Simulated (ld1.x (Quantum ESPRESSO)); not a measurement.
**Cr: generating and testing a PAW potential**

Do these settings give a usable potential? It is generated, then checked for transferability, scattering, ghosts and hardness.

Program: ld1.x (Quantum ESPRESSO) 7.5. Reference atom: PBE, scalar-relativistic, spherical and spin-unpolarised. All values are calculated.

## 1. The design

Typed settings, in words:

* element: chromium (Cr, Z = 24)
* type: PAW
* frozen core: [Ne]
* valence charge: 14
* reference configuration: 3s2 3p6 3d5 4s1 4p0
* partial waves: 3s (bound): rcut 1.20, rcutus 1.50 bohr; 4s (bound): rcut 1.20, rcutus 1.50 bohr; 3p (bound): rcut 1.35, rcutus 1.40 bohr; 4p (bound, empty): rcut 1.35, rcutus 1.40 bohr; 3d (bound): rcut 1.40, rcutus 1.65 bohr; 3d channel at 0.5 Ry: rcut 1.40, rcutus 1.65 bohr
* local potential: all-electron potential smoothed inside 1.10 bohr (lloc = -1)
* core correction: Bessel-smoothed model core inside 1.15 bohr
* augmentation charge: PSQ, inside the norm-conserving radii

## 2. Generation

File Cr.in:

```
 &input
   title='Cr', zed=24., rel=1, dft='PBE', iswitch=3,
   config='[Ar] 3d5 4s1 4p0',
   nld=3, rlderiv=1.80, eminld=-7.0, emaxld=5.0, deld=0.02
 /
 &inputp
   pseudotype=3, lpaw=.true., tm=.true., lloc=-1, rcloc=1.10,
   nlcc=.true., new_core_ps=.true., rcore=1.15,
   which_augfun='PSQ', rmatch_augfun_nc=.true.,
   file_pseudopw='Cr.UPF', file_wfcaegen='ae.wfc', file_wfcncgen='nc.wfc', file_beta='beta', file_chi='chi', file_wfcusgen='us.wfc'
 /
6
3S  1  0   2.00   0.00  1.20  1.50  0.0
4S  2  0   1.00   0.00  1.20  1.50  0.0
3P  2  1   6.00   0.00  1.35  1.40  0.0
4P  3  1   0.00   0.00  1.35  1.40  0.0
3D  3  2   5.00   0.00  1.40  1.65  0.0
3D  3  2   0.00   0.50  1.40  1.65  0.0
 &test
   configts(1)='3s2 3p6 3d5 4s1 4p0'
 /
```

Launch:

```sh
$ ld1.x < Cr.in > Cr.out
```

Output in Cr.out (without the banner and most projector matrices):

```text
     Program LD1 v.7.5
     --------------------------- All-electron run ----------------------------

     Cr
     scalar relativistic calculation

     atomic number is 24.00
     dft =PBE   lsd =0 sic =0 latt =0  beta=0.20 tr2=1.0E-14
     Exchange-correlation= PBE
                           (   1   4   3   4   0   0   0)
     mesh =1183 r(mesh) =  99.18097 a.u. xmin = -7.00 dx = 0.01250
     1 Ry =  13.60569312 eV, c = 137.03599908

     n l     nl                  e(Ry)          e(Ha)          e(eV)
     1 0     1S 1( 2.00)      -432.2430      -216.1215     -5880.9659
     2 0     2S 1( 2.00)       -49.0343       -24.5172      -667.1462
     2 1     2P 1( 6.00)       -41.2106       -20.6053      -560.6988
     3 0     3S 1( 2.00)        -5.4382        -2.7191       -73.9910
     3 1     3P 1( 6.00)        -3.3400        -1.6700       -45.4429
     3 2     3D 1( 5.00)        -0.2141        -0.1070        -2.9129
     4 0     4S 1( 1.00)        -0.2945        -0.1473        -4.0069
     4 1     4P 1( 0.00)        -0.0727        -0.0363        -0.9885

     final scf error:  2.9E-15 reached in  30 iterations

     Etot =   -2101.058399 Ry,   -1050.529200 Ha,  -28586.355814 eV

     Ekin =    2122.324354 Ry,    1061.162177 Ha,   28875.693865 eV
     Encl =   -5013.937674 Ry,   -2506.968837 Ha,  -68218.097330 eV
     Eh   =     887.776586 Ry,     443.888293 Ha,   12078.815786 eV
     Exc  =     -97.221665 Ry,     -48.610832 Ha,   -1322.768135 eV

     normalization and overlap integrals

     s(1S/1S) =  1.000000  <r> =   0.0636  <r2> =    0.0054  r(max) =   0.0417
     s(2S/2S) =  1.000000  <r> =   0.2931  <r2> =    0.1015  r(max) =   0.2428
     s(2P/2P) =  1.000000  <r> =   0.2598  <r2> =    0.0831  r(max) =   0.1988
     s(3S/3S) =  1.000000  <r> =   0.9019  <r2> =    0.9400  r(max) =   0.7764
     s(3P/3P) =  1.000000  <r> =   0.9660  <r2> =    1.1034  r(max) =   0.7961
     s(3D/3D) =  1.000000  <r> =   1.5165  <r2> =    3.3298  r(max) =   0.8369
     s(4S/4S) =  1.000000  <r> =   3.4357  <r2> =   13.7956  r(max) =   2.7441
     s(4P/4P) =  1.000000  <r> =   5.2574  <r2> =   33.3166  r(max) =   3.9430

     ------------------------ End of All-electron run ------------------------

     --------------------- Generating PAW atomic setup --------------------

      Generating local potential from pseudized AE potential:
      Matching radius rcloc =   1.1000

      Local pseudo, rcloc= 1.102 Estimated cut-off energy=    20.44 Ry

      Computing core charge for nlcc:

       r > 1.16 : true rho core
      Core charge pseudized with two Bessel functions
      Integrated core pseudo-charge :   0.04
      Wfc-us  3S rcutus= 1.487  Estimated cut-off energy=    24.42 Ry
      Wfc-us  4S rcutus= 1.487  Estimated cut-off energy=    49.72 Ry
      Wfc-us  3P rcutus= 1.415  Estimated cut-off energy=    41.28 Ry
      Wfc-us  4P rcutus= 1.415  Estimated cut-off energy=    72.71 Ry
      Wfc-us  3D rcutus= 1.644  Estimated cut-off energy=    42.45 Ry
      Wfc-us  3D rcutus= 1.644  Estimated cut-off energy=    48.78 Ry

     Required augmentation: PSQ   radius:    1.650000

     Q pseudized with Bessel functions
     Expected ecutrho=     216.6063 due to l1=  2   l2=  2

     Estimated PAW energy = -247.529383 Ryd

     The PAW screened D coefficients
     8.13372     3.83653     0.00000     0.00000     0.00000     0.00000
     3.83653     1.47271     0.00000     0.00000     0.00000     0.00000
     0.00000     0.00000     0.11644     0.22876     0.00000     0.00000
     0.00000     0.00000     0.22876     0.04013     0.00000     0.00000
     0.00000     0.00000     0.00000     0.00000    -0.64578    -0.36434
     0.00000     0.00000     0.00000     0.00000    -0.36434    -0.19194

     The PAW descreened D coefficients (US)
     2.88110     0.14198     0.00000     0.00000     0.00000     0.00000
     0.14198    -0.47181     0.00000     0.00000     0.00000     0.00000
     0.00000     0.00000     3.09582     0.05346     0.00000     0.00000
     0.00000     0.00000     0.05346    -0.10177     0.00000     0.00000
     0.00000     0.00000     0.00000     0.00000     3.84820     2.99939
     0.00000     0.00000     0.00000     0.00000     2.99939     2.22219

     ------------------- End of pseudopotential generation -------------------

     [... the all-electron block is printed once more ...]


     Computing logarithmic derivative in   1.80528
     Computing logarithmic derivative in   1.80528
     Computing the partial wave expansion
     R is outside the sphere for l=    0 j= 0.00
     R is outside the sphere for l=    0 j= 0.00
     R is outside the sphere for l=    1 j= 0.00
     R is outside the sphere for l=    1 j= 0.00
     R is outside the sphere for l=    2 j= 0.00
     R is outside the sphere for l=    2 j= 0.00

     ---------------------- Testing the pseudopotential ----------------------

     Cr
     scalar relativistic calculation

     atomic number is 24.00   valence charge is 14.00
     dft = SLA  PW   PBX  PBC   lsd =0 sic =0 latt =0  beta=0.20 tr2=1.0E-14
     mesh =1183 r(mesh) =  99.18097 xmin = -7.00 dx = 0.01250

     n l     nl             e AE (Ry)        e PS (Ry)    De AE-PS (Ry)
     1 0     3S   1( 2.00)       -5.43824       -5.43825        0.00001
     2 1     3P   1( 6.00)       -3.33999       -3.34000        0.00001
     3 2     3D   1( 5.00)       -0.21409       -0.21410        0.00001
     2 0     4S   1( 1.00)       -0.29450       -0.29451        0.00001
     3 1     4P   1( 0.00)       -0.07265       -0.07266        0.00001

     eps = 6.9E-15  iter =  6

     Etot =   -2101.058399 Ry,   -1050.529200 Ha,  -28586.355814 eV
     Etotps =  -247.529387 Ry,    -123.764694 Ha,   -3367.808879 eV

     Ekin =     199.436015 Ry,      99.718008 Ha,    2713.465220 eV
     Encl =    -496.975591 Ry,    -248.487795 Ha,   -6761.697374 eV
     Ehrt =     147.231869 Ry,      73.615934 Ha,    2003.191622 eV
     Ecxc =     -97.221680 Ry,     -48.610840 Ha,   -1322.768346 eV
     (Ecc =      -0.021374 Ry,      -0.010687 Ha,      -0.290812 eV)

     ---------------------- End of pseudopotential test ----------------------
```

Wall time 2.5 s (1 thread of AMD EPYC 9R45, shared host). This counts the later configuration tests of the new file too.

All-electron and pseudo partial waves u(r) = r·R(r), from the program's wave files:

```
r (bohr)   3d AE   3d PS
   0.082  0.0281  0.0011
   0.165  0.1333  0.0084
   0.248  0.2785  0.0276
   0.330  0.4229  0.0618
   0.413  0.5493  0.1133
   0.495  0.6475  0.1797
   0.578  0.7198  0.2595
   0.660  0.7665  0.3454
   0.742  0.7922  0.4322
   0.825  0.8015  0.5146
   0.908  0.7980  0.5854
   0.990  0.7856  0.6397
   1.072  0.7670  0.6761
   1.155  0.7441  0.6944
   1.238  0.7186  0.6958
   1.320  0.6921  0.6840
   1.402  0.6650  0.6634
   1.485  0.6375  0.6376
   1.568  0.6105  0.6106
   1.650  0.5845  0.5845
   1.733  0.5590  0.5590
   1.815  0.5348  0.5348
   1.898  0.5113  0.5113
   1.980  0.4892  0.4892
   2.062  0.4680  0.4680
   2.145  0.4476  0.4476
```

## 3. Testing the new file in other configurations

File Cr.test.in:

```
 &input
   title='Cr', zed=24., rel=1, dft='PBE', iswitch=2,
   config='[Ar] 3d5 4s1 4p0'
 /
 &test
   file_pseudo='Cr.UPF', nconf=8,
   configts(1)='3s2 3p6 3d5 4s1 4p0',
   configts(2)='3s2 3p6 3d5 4s0 4p0',
   configts(3)='3s2 3p6 3d4 4s0 4p0',
   configts(4)='3s2 3p6 3d3 4s0 4p0',
   configts(5)='3s2 3p6 3d5.5 4s0.5 4p0',
   configts(6)='3s2 3p6 3d4 4s1 4p0',
   configts(7)='3s2 3p6 3d5 4s0 4p1',
   configts(8)='3s2 3p6 3d4 4s1 4p1'
 /
```

Launch:

```sh
$ ld1.x < Cr.test.in > Cr.test.out
```

Cr.test.out, the pseudopotential blocks:

```text
     ---------------------- Testing the pseudopotential ----------------------

     Cr
     scalar relativistic calculation

     atomic number is 24.00   valence charge is 14.00
     dft =SLA  PW   PBX  PBC   lsd =0 sic =0 latt =0  beta=0.20 tr2=1.0E-14
     mesh =1183 r(mesh) =  99.18097 xmin = -7.00 dx = 0.01250

     n l     nl             e AE (Ry)        e PS (Ry)    De AE-PS (Ry)
     1 0     3S   1( 2.00)       -5.43824       -5.43825        0.00001
     2 1     3P   1( 6.00)       -3.33999       -3.34000        0.00001
     3 2     3D   1( 5.00)       -0.21409       -0.21410        0.00001
     2 0     4S   1( 1.00)       -0.29450       -0.29451        0.00001
     3 1     4P   1( 0.00)       -0.07265       -0.07266        0.00001

     eps = 6.9E-15  iter =  6

     Etot =   -2101.058399 Ry,   -1050.529200 Ha,  -28586.355814 eV
     Etotps =  -247.529387 Ry,    -123.764694 Ha,   -3367.808879 eV

     Ekin =     199.436015 Ry,      99.718008 Ha,    2713.465220 eV
     Encl =    -496.975591 Ry,    -248.487795 Ha,   -6761.697374 eV
     Ehrt =     147.231869 Ry,      73.615934 Ha,    2003.191622 eV
     Ecxc =     -97.221680 Ry,     -48.610840 Ha,   -1322.768346 eV
     (Ecc =      -0.021374 Ry,      -0.010687 Ha,      -0.290812 eV)

     ---------------------- End of pseudopotential test ----------------------

     ---------------------- Testing the pseudopotential ----------------------

     Cr
     [...]
     n l     nl             e AE (Ry)        e PS (Ry)    De AE-PS (Ry)
     1 0     3S   1( 2.00)       -5.95220       -5.95231        0.00011
     2 1     3P   1( 6.00)       -3.85684       -3.85694        0.00010
     3 2     3D   1( 5.00)       -0.72577       -0.72580        0.00003
     2 0     4S   1( 0.00)       -0.73147       -0.73145       -0.00001
     3 1     4P   1( 0.00)       -0.44104       -0.44103       -0.00001

     eps = 8.0E-15  iter =  9

     Etot =   -2100.551196 Ry,   -1050.275598 Ha,  -28579.454958 eV
     Etotps =  -247.022132 Ry,    -123.511066 Ha,   -3360.907324 eV
     dEtot_ae =       0.507204 Ry
     dEtot_ps =       0.507255 Ry,   Delta E=      -0.000051 Ry

     [...]
     ---------------------- End of pseudopotential test ----------------------

     ---------------------- Testing the pseudopotential ----------------------

     Cr
     [...]
     n l     nl             e AE (Ry)        e PS (Ry)    De AE-PS (Ry)
     1 0     3S   1( 2.00)       -6.99316       -6.99281       -0.00035
     2 1     3P   1( 6.00)       -4.88474       -4.88444       -0.00030
     3 2     3D   1( 4.00)       -1.67988       -1.67968       -0.00020
     2 0     4S   1( 0.00)       -1.37009       -1.37010        0.00001
     3 1     4P   1( 0.00)       -0.98872       -0.98871       -0.00001

     eps = 5.6E-15  iter = 10

     Etot =   -2099.371357 Ry,   -1049.685678 Ha,  -28563.402430 eV
     Etotps =  -245.842343 Ry,    -122.921171 Ha,   -3344.855471 eV
     dEtot_ae =       1.687043 Ry
     dEtot_ps =       1.687044 Ry,   Delta E=      -0.000002 Ry

     [...]
     ---------------------- End of pseudopotential test ----------------------

     ---------------------- Testing the pseudopotential ----------------------

     Cr
     [...]
     n l     nl             e AE (Ry)        e PS (Ry)    De AE-PS (Ry)
     1 0     3S   1( 2.00)       -8.28423       -8.28282       -0.00141
     2 1     3P   1( 6.00)       -6.15492       -6.15367       -0.00126
     3 2     3D   1( 3.00)       -2.87533       -2.87426       -0.00107
     2 0     4S   1( 0.00)       -2.13084       -2.13067       -0.00017
     3 1     4P   1( 0.00)       -1.66504       -1.66484       -0.00020

     eps = 6.0E-15  iter = 10

     Etot =   -2097.111372 Ry,   -1048.555686 Ha,  -28532.653770 eV
     Etotps =  -243.582927 Ry,    -121.791463 Ha,   -3314.114549 eV
     dEtot_ae =       3.947027 Ry
     dEtot_ps =       3.946460 Ry,   Delta E=       0.000567 Ry

     [...]
     ---------------------- End of pseudopotential test ----------------------

     ---------------------- Testing the pseudopotential ----------------------

     Cr
     [...]
     n l     nl             e AE (Ry)        e PS (Ry)    De AE-PS (Ry)
     1 0     3S   1( 2.00)       -5.34104       -5.34125        0.00020
     2 1     3P   1( 6.00)       -3.24635       -3.24655        0.00019
     3 2     3D   1( 5.50)       -0.14274       -0.14284        0.00010
     2 0     4S   1( 0.50)       -0.27284       -0.27288        0.00004
     3 1     4P   1( 0.00)       -0.06427       -0.06435        0.00008

     eps = 8.0E-15  iter = 14

     Etot =   -2101.005039 Ry,   -1050.502520 Ha,  -28585.629816 eV
     Etotps =  -247.476009 Ry,    -123.738004 Ha,   -3367.082633 eV
     dEtot_ae =       0.053360 Ry
     dEtot_ps =       0.053378 Ry,   Delta E=      -0.000018 Ry

     [...]
     ---------------------- End of pseudopotential test ----------------------

     ---------------------- Testing the pseudopotential ----------------------

     Cr
     [...]
     n l     nl             e AE (Ry)        e PS (Ry)    De AE-PS (Ry)
     1 0     3S   1( 2.00)       -6.31195       -6.31156       -0.00039
     2 1     3P   1( 6.00)       -4.20377       -4.20343       -0.00034
     3 2     3D   1( 4.00)       -1.01463       -1.01445       -0.00019
     2 0     4S   1( 1.00)       -0.83821       -0.83822        0.00001
     3 1     4P   1( 0.00)       -0.51648       -0.51647       -0.00001

     eps = 3.4E-15  iter = 13

     Etot =   -2100.471365 Ry,   -1050.235683 Ha,  -28578.368807 eV
     Etotps =  -246.942447 Ry,    -123.471224 Ha,   -3359.823154 eV
     dEtot_ae =       0.587034 Ry
     dEtot_ps =       0.586940 Ry,   Delta E=       0.000094 Ry

     [...]
     ---------------------- End of pseudopotential test ----------------------

     ---------------------- Testing the pseudopotential ----------------------

     Cr
     [...]
     n l     nl             e AE (Ry)        e PS (Ry)    De AE-PS (Ry)
     1 0     3S   1( 2.00)       -5.54083       -5.54088        0.00005
     2 1     3P   1( 6.00)       -3.44382       -3.44386        0.00005
     3 2     3D   1( 5.00)       -0.31390       -0.31392        0.00002
     2 0     4S   1( 0.00)       -0.36372       -0.36371       -0.00001
     3 1     4P   1( 1.00)       -0.12692       -0.12691       -0.00000

     eps = 8.5E-15  iter = 15

     Etot =   -2100.829013 Ry,   -1050.414507 Ha,  -28583.234855 eV
     Etotps =  -247.299976 Ry,    -123.649988 Ha,   -3364.687583 eV
     dEtot_ae =       0.229386 Ry
     dEtot_ps =       0.229411 Ry,   Delta E=      -0.000025 Ry

     [...]
     ---------------------- End of pseudopotential test ----------------------

     ---------------------- Testing the pseudopotential ----------------------

     Cr
     [...]
     n l     nl             e AE (Ry)        e PS (Ry)    De AE-PS (Ry)
     1 0     3S   1( 2.00)       -5.84193       -5.84153       -0.00040
     2 1     3P   1( 6.00)       -3.73309       -3.73274       -0.00035
     3 2     3D   1( 4.00)       -0.54691       -0.54675       -0.00016
     2 0     4S   1( 1.00)       -0.42770       -0.42771        0.00002
     3 1     4P   1( 1.00)       -0.15520       -0.15520       -0.00000

     eps = 5.2E-16  iter = 12

     Etot =   -2100.800717 Ry,   -1050.400359 Ha,  -28582.849872 eV
     Etotps =  -247.271828 Ry,    -123.635914 Ha,   -3364.304605 eV
     dEtot_ae =       0.257682 Ry
     dEtot_ps =       0.257559 Ry,   Delta E=       0.000123 Ry

     [...]
     ---------------------- End of pseudopotential test ----------------------
```

Energies count from the reference configuration 3s2 3p6 3d5 4s1 4p0; the error is all-electron less pseudo.

| valence configuration | charge | ΔE all-electron (eV) | error AE − PS (meV) |
| --- | --- | --- | --- |
| 3s2 3p6 3d5 4s0 4p0 | +1 | 6.901 | -0.7 |
| 3s2 3p6 3d4 4s0 4p0 | +2 | 22.953 | 0.0 |
| 3s2 3p6 3d3 4s0 4p0 | +3 | 53.702 | +7.7 |
| 3s2 3p6 3d5.5 4s0.5 4p0 | 0 | 0.726 | -0.2 |
| 3s2 3p6 3d4 4s1 4p0 | +1 | 7.987 | +1.3 |
| 3s2 3p6 3d5 4s0 4p1 | 0 | 3.121 | -0.3 |
| 3s2 3p6 3d4 4s1 4p1 | 0 | 3.506 | +1.7 |

## 4. Scattering by logarithmic derivatives

Taken from the files of the generation run. The phase is arctan(r·u′/u) with u = r·R, unwrapped, with energies in Ry. A pole is an energy at which the radial function vanishes at the test radius. The pseudo phase is shifted by a multiple of π to meet the all-electron one at the reference energy. Levels narrower than the energy grid can be missing from the poles. Left out: p, where the overlap operator is not positive , so their phases aren't trusted. The last column is the largest difference on the grid between −1 and +1 Ry.

| channel | radius (bohr) | reference (Ry) | poles AE | poles PS | window around the reference with phases within 0.05 rad (Ry) | largest difference near zero (rad) |
| --- | --- | --- | --- | --- | --- | --- |
| s | 1.80 | -0.29 | -5.13 | -5.13 | the whole range | 0.000 |
| d | 1.80 | -0.21 | 0.71 | 0.71 | the whole range | 0.000 |

Phases (rad) along the scan:

```
E (Ry)    s AE    s PS    d AE    d PS
 -7.00   1.265   1.265   1.363   1.363
 -6.48   1.193   1.193   1.355   1.355
 -5.96   0.904   0.904   1.345   1.345
 -5.44  -1.298  -1.298   1.334   1.334
 -4.92  -1.641  -1.641   1.321   1.322
 -4.40  -1.724  -1.724   1.306   1.306
 -3.88  -1.768  -1.768   1.288   1.288
 -3.36  -1.803  -1.803   1.264   1.264
 -2.84  -1.835  -1.835   1.232   1.232
 -2.32  -1.869  -1.869   1.187   1.187
 -1.80  -1.907  -1.907   1.115   1.115
 -1.28  -1.954  -1.954   0.973   0.973
 -0.76  -2.014  -2.014   0.567   0.567
 -0.24  -2.097  -2.097  -0.712  -0.712
  0.28  -2.219  -2.219  -1.388  -1.388
  0.80  -2.411  -2.411  -1.594  -1.594
  1.32  -2.728  -2.727  -1.702  -1.702
  1.84  -3.201  -3.199  -1.782  -1.782
  2.36  -3.691  -3.687  -1.857  -1.857
  2.88  -4.032  -4.028  -1.945  -1.944
  3.40  -4.238  -4.235  -2.062  -2.061
  3.92  -4.368  -4.364  -2.244  -2.240
  4.44  -4.455  -4.451  -2.565  -2.553
  4.96  -4.516  -4.513  -3.112  -3.083
```

## 5. Plane-wave convergence, by spherical Bessel functions

This step uses the generator's waves and projectors in a separate script. Basis: spherical Bessel functions vanishing at 20 bohr, q² up to the cutoff; potential fixed at the reference.

No cutoffs are read. The overlap operator is not positive in p (lowest eigenvalue -0.222), so the test is not defined there. The ghost test is not conclusive.

## 6. Results

```
                                                quantity                              value
                                                 cutoffs                     not determined
                                            bound ghosts                     not determined
                            largest test error (AE − PS)  +7.7 meV, for 3s2 3p6 3d3 4s0 4p0
largest phase difference near zero energy, channels read                          0.000 rad
         lowest eigenvalue of the overlap (Bessel basis)                         -0.222 (p)
               density cutoff estimated by the generator                             217 Ry
```

What this shows: The overlap operator is not positive definite in p, so a plane-wave run would break down once the basis is large enough. By total energies transferability is good: the largest error is 7.7 meV on 53.7 eV, for 3s2 3p6 3d3 4s0 4p0. No cutoffs are read. Ghosts could not be judged. Near zero energy the phases of the channels with partial waves that could be evaluated agree within 0.001 rad.
